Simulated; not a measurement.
# SiHF (SMILES F[SiH]): B3LYP/STO-3G

What is the electronic atomisation energy of SiHF at B3LYP/STO-3G? 

The results are computed with an electronic-structure code.

61 further runs of the same task are left out: 7 that didn't finish, 54 set aside as unsound or not needed.

## 1. The molecule

SiHF has 3 atoms, charge 0, and is taken as a singlet. SMILES: `F[SiH]`. Geometry: relaxed at PBE0-D4/def2-TZVP.

Bond lengths: F1–Si2 1.612 Å, Si2–H3 1.541 Å. Angles: F1–Si2–H3 96.3°.

## 2. A single-point energy at B3LYP/STO-3G

Input file in.yaml:

```yaml
crystal:
  periodic: [false, false, false]
  atoms:
    - {symbol: F, position_ang: [-1.090200, 0.024400, -0.602300]}
    - {symbol: Si, position_ang: [0.186800, 0.629400, 0.173800]}
    - {symbol: H, position_ang: [0.892400, -0.718600, 0.415300]}
basis:
  gaussian:
    orbitals: STO-3G
accuracy: high
hamiltonian:
  xc: {name: B3LYP}
```

Command:

```console
$ dft run in.yaml --threads 1 --pin off --max-ram 2610MiB --events-out events.jsonl --progress --plain --runs-dir runs
```

What it wrote:

```text
Warning: RAYON_NUM_THREADS=1 ignored (pool sized by the plan → 1); use --threads N
Functional definition: B3LYP
  name "B3LYP"
  parameter a0 = 0.2
  parameter ax = 0.72
  parameter ac = 0.81
  exchange = (1 - a0 - ax)*slater_x + ax*b88_x + a0*exact_x
  correlation = (1 - ac)*vwn_rpa_c + ac*lyp_c
246 factors; integrals over basis functions are off by at most 3.3e-8 eV
mean field evaluation 1: about -10477.1105 eV, gradient 1.6e1 eV
mean field evaluation 2: about -10474.0116 eV, gradient 3.8e1 eV
mean field evaluation 4: about -10478.1988 eV, gradient 8.9e-1 eV
mean field evaluation 8: about -10478.1934 eV, gradient 1.0e-3 eV
mean field evaluation 16: about -10478.1934 eV, gradient 5.0e-8 eV
mean field -10478.19337901 eV, -385.0665043040 hartree, gradient 4.7e-8 eV, S^2 0.000000; 0 other end points of the search recorded, 0 dependent functions left out
reference -10478.19340009 eV, -385.0665050788 hartree; 12, 12 occupied and 3, 3 virtual orbitals, 246 factors
Total energy: -10478.19340009 eV, -385.0665050788 hartree
```

Run time: 0.4 s. Hardware: 1 thread of AMD EPYC 9R14 (Zen 4), shared host.

## 3. The F atom at the same level

Input file run.yaml:

```yaml
crystal:
  periodic: [false, false, false]
  atoms:
    - {symbol: F, position_ang: [0.000000, 0.000000, 0.000000]}
basis:
  gaussian: {orbitals: STO-3G}
magnetization: {spin_polarized: true, initial_magnetization: 1}
hamiltonian: {xc: {name: B3LYP}}
accuracy: high
```

Run the same way, it converges to -98.26898 Eh (log not shown).

## 4. The H atom at the same level

Input file job.yaml:

```yaml
crystal:
  periodic: [false, false, false]
  atoms:
    - symbol: H
      position_ang: [0.000000, 0.000000, 0.000000]
basis:
  gaussian: {orbitals: STO-3G}
magnetization: {spin_polarized: true, initial_magnetization: 1}
hamiltonian: {xc: {name: B3LYP}}
accuracy: high
```

Run the same way, it converges to -0.46753 Eh (log not shown).

## 5. The Si atom at the same level

Input file job.yaml:

```yaml
crystal:
  periodic: [false, false, false]
  atoms:
    - {symbol: Si, position_ang: [0.000000, 0.000000, 0.000000]}
basis:
  gaussian:
    orbitals: STO-3G
magnetization:
  spin_polarized: true
  initial_magnetization: 2
hamiltonian:
  xc: {name: B3LYP}
accuracy: high
```

Run the same way, it converges to -285.94209 Eh (log not shown).

## 6. Outcome

Level: B3LYP/STO-3G.

| quantity | value |
| --- | --- |
| molecule: total energy | -385.06651 Eh |
| F atom: total energy | -98.26898 Eh |
| F atom: ⟨S²⟩ | 0.750 |
| H atom: total energy | -0.46753 Eh |
| H atom: ⟨S²⟩ | 0.750 |
| Si atom: total energy | -285.94209 Eh |
| Si atom: ⟨S²⟩ | 2.000 |
| electronic atomisation energy | 10.555 eV |

**Reading.** Taking the molecule apart into free atoms costs 10.56 eV (243 kcal/mol), before zero-point energy and without spin-orbit coupling. In a minimal basis such a difference can be off by several eV, whatever the method.
